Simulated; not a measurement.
# InSe: the cost of one run

Method: DFT PBE, scalar-relativistic, plane waves, PAW.

## (1) The system as given

It takes space group P6_3/mmc (No. 194, hexagonal). The conventional cell has a = 4.050 Å, b = 4.050 Å, c = 16.930 Å, α = 90.00°, β = 90.00°, γ = 120.00°. Around In (site symmetry 3m) lie 3 Se at 2.52 Å. Se (site symmetry 3m) has 3 In at 2.52 Å as nearest neighbours.

Structure file:

```cif
data_structure
_symmetry_space_group_name_H-M 'P 1'
_symmetry_Int_Tables_number 1
_cell_length_a 8.1000
_cell_length_b 8.1000
_cell_length_c 16.9300
_cell_angle_alpha 90.000
_cell_angle_beta 90.000
_cell_angle_gamma 120.000
_cell_volume 961.96
loop_
_atom_site_label
_atom_site_type_symbol
_atom_site_fract_x
_atom_site_fract_y
_atom_site_fract_z
_atom_site_occupancy
In1 In 0.16667 0.33333 0.15700 1
In2 In 0.16667 0.83333 0.15700 1
In3 In 0.66667 0.33333 0.15700 1
In4 In 0.66667 0.83333 0.15700 1
In5 In 0.33333 0.16667 0.65700 1
In6 In 0.33333 0.66667 0.65700 1
In7 In 0.83333 0.16667 0.65700 1
In8 In 0.83333 0.66667 0.65700 1
In9 In 0.16667 0.33333 0.34300 1
In10 In 0.16667 0.83333 0.34300 1
In11 In 0.66667 0.33333 0.34300 1
In12 In 0.66667 0.83333 0.34300 1
In13 In 0.33333 0.16667 0.84300 1
In14 In 0.33333 0.66667 0.84300 1
In15 In 0.83333 0.16667 0.84300 1
In16 In 0.83333 0.66667 0.84300 1
Se1 Se 0.16667 0.33333 0.60200 1
Se2 Se 0.16667 0.83333 0.60200 1
Se3 Se 0.66667 0.33333 0.60200 1
Se4 Se 0.66667 0.83333 0.60200 1
Se5 Se 0.33333 0.16667 0.10200 1
Se6 Se 0.33333 0.66667 0.10200 1
Se7 Se 0.83333 0.16667 0.10200 1
Se8 Se 0.83333 0.66667 0.10200 1
Se9 Se 0.16667 0.33333 0.89800 1
Se10 Se 0.16667 0.83333 0.89800 1
Se11 Se 0.66667 0.33333 0.89800 1
Se12 Se 0.66667 0.83333 0.89800 1
Se13 Se 0.33333 0.16667 0.39800 1
Se14 Se 0.33333 0.66667 0.39800 1
Se15 Se 0.83333 0.16667 0.39800 1
Se16 Se 0.83333 0.66667 0.39800 1
```

The runs take a perfect supercell of 32 atoms; the defect goes to fractional position (0.417, 0.583, 0.750).

## (2) The perfect supercell

File input.yaml:

```yaml
crystal:
  lattice:
    - [8.1, 0.0, 0.0]
    - [-4.05, 7.014806, 0.0]
    - [0.0, 0.0, 16.93]
  atoms:
    - { symbol: In, position: [0.166667, 0.333333, 0.157] }
    - { symbol: In, position: [0.166667, 0.833333, 0.157] }
    - { symbol: In, position: [0.666667, 0.333333, 0.157] }
    - { symbol: In, position: [0.666667, 0.833333, 0.157] }
    - { symbol: In, position: [0.333333, 0.166667, 0.657] }
    - { symbol: In, position: [0.333333, 0.666667, 0.657] }
    - { symbol: In, position: [0.833333, 0.166667, 0.657] }
    - { symbol: In, position: [0.833333, 0.666667, 0.657] }
    - { symbol: In, position: [0.166667, 0.333333, 0.343] }
    - { symbol: In, position: [0.166667, 0.833333, 0.343] }
    - { symbol: In, position: [0.666667, 0.333333, 0.343] }
    - { symbol: In, position: [0.666667, 0.833333, 0.343] }
    - { symbol: In, position: [0.333333, 0.166667, 0.843] }
    - { symbol: In, position: [0.333333, 0.666667, 0.843] }
    - { symbol: In, position: [0.833333, 0.166667, 0.843] }
    - { symbol: In, position: [0.833333, 0.666667, 0.843] }
    - { symbol: Se, position: [0.166667, 0.333333, 0.602] }
    - { symbol: Se, position: [0.166667, 0.833333, 0.602] }
    - { symbol: Se, position: [0.666667, 0.333333, 0.602] }
    - { symbol: Se, position: [0.666667, 0.833333, 0.602] }
    - { symbol: Se, position: [0.333333, 0.166667, 0.102] }
    - { symbol: Se, position: [0.333333, 0.666667, 0.102] }
    - { symbol: Se, position: [0.833333, 0.166667, 0.102] }
    - { symbol: Se, position: [0.833333, 0.666667, 0.102] }
    - { symbol: Se, position: [0.166667, 0.333333, 0.898] }
    - { symbol: Se, position: [0.166667, 0.833333, 0.898] }
    - { symbol: Se, position: [0.666667, 0.333333, 0.898] }
    - { symbol: Se, position: [0.666667, 0.833333, 0.898] }
    - { symbol: Se, position: [0.333333, 0.166667, 0.398] }
    - { symbol: Se, position: [0.333333, 0.666667, 0.398] }
    - { symbol: Se, position: [0.833333, 0.166667, 0.398] }
    - { symbol: Se, position: [0.833333, 0.666667, 0.398] }
basis:
  ecutwfc: 420
  fft_grid_basis: typed
kpoints:
  mp_grid: { grid: [3, 3, 1] }
hamiltonian:
  xc: pbe
  pseudopotentials: { kind: paw }
scf:
  occupations: { method: gaussian, width: 0.05 }
output:
  forces: true
  stress: false
  eigenvalues: true
  bader: false
  write_density: true
  volumetric_format: npy
```

Run with:

```
$ dft run input.yaml --threads 4 --pin off --max-ram 10240MiB --backend cpu --events-out ev --progress --plain --runs-dir out
```

What time and memory should one allow on 4 threads of Arm Neoverse V1, shared host?

About 18 s, with a peak of 3.6 GiB.
